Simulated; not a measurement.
**BHLYP/def2-SVPD (core potential) run of InNH3Cl (SMILES [NH2][InH][Cl])**

What is the vertical ionisation energy of InNH3Cl at BHLYP/def2-SVPD (core potential)? 

The results are computed with an electronic-structure code.

22 further runs of the same task are left out: 22 set aside as unsound or not needed.

## 1. Starting point

InNH3Cl has 6 atoms, charge 0, and is taken as a singlet. SMILES: `[NH2][InH][Cl]`. The shape is that of a PBE0-D4/def2-TZVP optimisation.

Bond lengths: N1–In2 1.995 Å, In2–Cl3 2.339 Å, N1–H4 1.007 Å, N1–H5 1.008 Å, In2–H6 1.693 Å. Angles: N1–In2–Cl3 109.2°, N1–In2–H6 131.5°, Cl3–In2–H6 119.1°, In2–N1–H4 121.6°, In2–N1–H5 118.5°, H4–N1–H5 111.0°.

## 2. The energy at BHLYP/def2-SVPD (core potential)

Input file in.yaml:

```yaml
basis:
  gaussian:
    orbitals: def2-SVPD
crystal:
  periodic: [false, false, false]
  atoms:
    - {symbol: N, position_ang: [-1.020800, 0.188100, -0.504100]}
    - {symbol: In, position_ang: [0.792100, 0.148600, 0.327900]}
    - {symbol: Cl, position_ang: [0.990800, -1.771000, 1.649200]}
    - {symbol: H, position_ang: [-1.219400, 0.761400, -1.308200]}
    - {symbol: H, position_ang: [-1.558200, -0.664500, -0.526800]}
    - {symbol: H, position_ang: [2.057500, 1.273400, 0.315800]}
total_charge: 0
hamiltonian:
  xc: {name: BHLYP}
accuracy: high
output: {orbitals: {seedname: orbitals}}
```

Command:

```console
$ dft run in.yaml --threads 1 --pin off --max-ram 3480MiB --events-out events.jsonl --progress --plain --runs-dir runs
```

The program printed:

```text
Warning: RAYON_NUM_THREADS=1 ignored (pool sized by the plan → 1); use --threads N
Functional definition: BHLYP
  name "BHLYP"
  parameter a = 0.5
  exchange = (1 - a)*b88_x + a*exact_x
  correlation = lyp_c
2197 factors; integrals over basis functions are off by at most 3.8e-9 eV
mean field evaluation 1: about -19223.4269 eV, gradient 4.9e1 eV
mean field evaluation 2: about -19216.9234 eV, gradient 6.9e1 eV
mean field evaluation 4: about -19228.6751 eV, gradient 2.6e0 eV
mean field evaluation 8: about -19228.8170 eV, gradient 2.3e-1 eV
mean field evaluation 16: about -19228.8171 eV, gradient 3.2e-5 eV
mean field -19228.81713969 eV, -706.6459961232 hartree, gradient 9.9e-9 eV, S^2 0.000000; 0 other end points of the search recorded, 0 dependent functions left out
reference -19228.81716571 eV, -706.6459970796 hartree; 24, 24 occupied and 79, 79 virtual orbitals, 2197 factors
Total energy: -19228.81716571 eV, -706.6459970796 hartree
```

It took 13 s on 1 thread of Intel Xeon Platinum 8259CL at 2.50GHz (Skylake/Cascade Lake), shared host; peak memory 0.39 GiB.

## 3. The doublet cation

Input file job.yaml:

```yaml
crystal:
  periodic: [false, false, false]
  atoms:
    - {symbol: "N", position_ang: [-1.020800, 0.188100, -0.504100]}
    - {symbol: In, position_ang: [0.792100, 0.148600, 0.327900]}
    - {symbol: Cl, position_ang: [0.990800, -1.771000, 1.649200]}
    - {symbol: H, position_ang: [-1.219400, 0.761400, -1.308200]}
    - {symbol: H, position_ang: [-1.558200, -0.664500, -0.526800]}
    - {symbol: H, position_ang: [2.057500, 1.273400, 0.315800]}
basis:
  gaussian: {orbitals: def2-SVPD}
total_charge: 1
magnetization: {spin_polarized: true, initial_magnetization: 1}
hamiltonian: {xc: {name: BHLYP}}
accuracy: high
output: {orbitals: {seedname: orbitals}}
```

Command:

```console
$ dft run job.yaml --threads 1 --pin off --max-ram 3480MiB --events-out events.jsonl --progress --plain --runs-dir runs
```

The program printed:

```text
Warning: RAYON_NUM_THREADS=1 ignored (pool sized by the plan → 1); use --threads N
[... 5 set-up lines as earlier in the session ...]
2196 factors; integrals over basis functions are off by at most 3.8e-9 eV
mean field evaluation 1: about -19203.9911 eV, gradient 5.2e1 eV
mean field evaluation 2: about -19165.7090 eV, gradient 8.6e1 eV
mean field evaluation 4: about -19216.7583 eV, gradient 1.8e1 eV
mean field evaluation 8: about -19219.1712 eV, gradient 1.4e0 eV
mean field evaluation 16: about -19219.2440 eV, gradient 4.8e-3 eV
mean field evaluation 32: about -19219.2440 eV, gradient 3.5e-7 eV
mean field -19219.24400660 eV, -706.2941899712 hartree, gradient 6.3e-8 eV, S^2 0.755998; 0 other end points of the search recorded, 0 dependent functions left out
reference -19219.24403380 eV, -706.2941909707 hartree; 24, 23 occupied and 79, 80 virtual orbitals, 2196 factors
Total energy: -19219.24403380 eV, -706.2941909707 hartree
```

Wall time 21 s (1 thread of Intel Xeon Platinum 8259CL at 2.50GHz (Skylake/Cascade Lake), shared host); peak memory 0.53 GiB.

## 4. Outcome

At BHLYP/def2-SVPD (core potential):

```
                                          quantity          value
                     singlet InNH3Cl: total energy  -706.64600 Eh
                      singlet InNH3Cl: HOMO energy       -8.86 eV
                      singlet InNH3Cl: LUMO energy       -0.67 eV
                    singlet InNH3Cl: HOMO–LUMO gap        8.19 eV
                      doublet cation: total energy  -706.29419 Eh
doublet cation: HOMO energy (highest over α and β)      -14.46 eV
 doublet cation: LUMO energy (lowest over α and β)      -10.54 eV
                              doublet cation: ⟨S²⟩          0.756
vertical ionisation energy (to the doublet cation)       9.573 eV
```

**Reading.** Removing an electron at fixed nuclei costs 9.57 eV (221 kcal/mol). −ε(HOMO) before ionisation, 8.86 eV, is 0.71 eV below this ionisation energy.
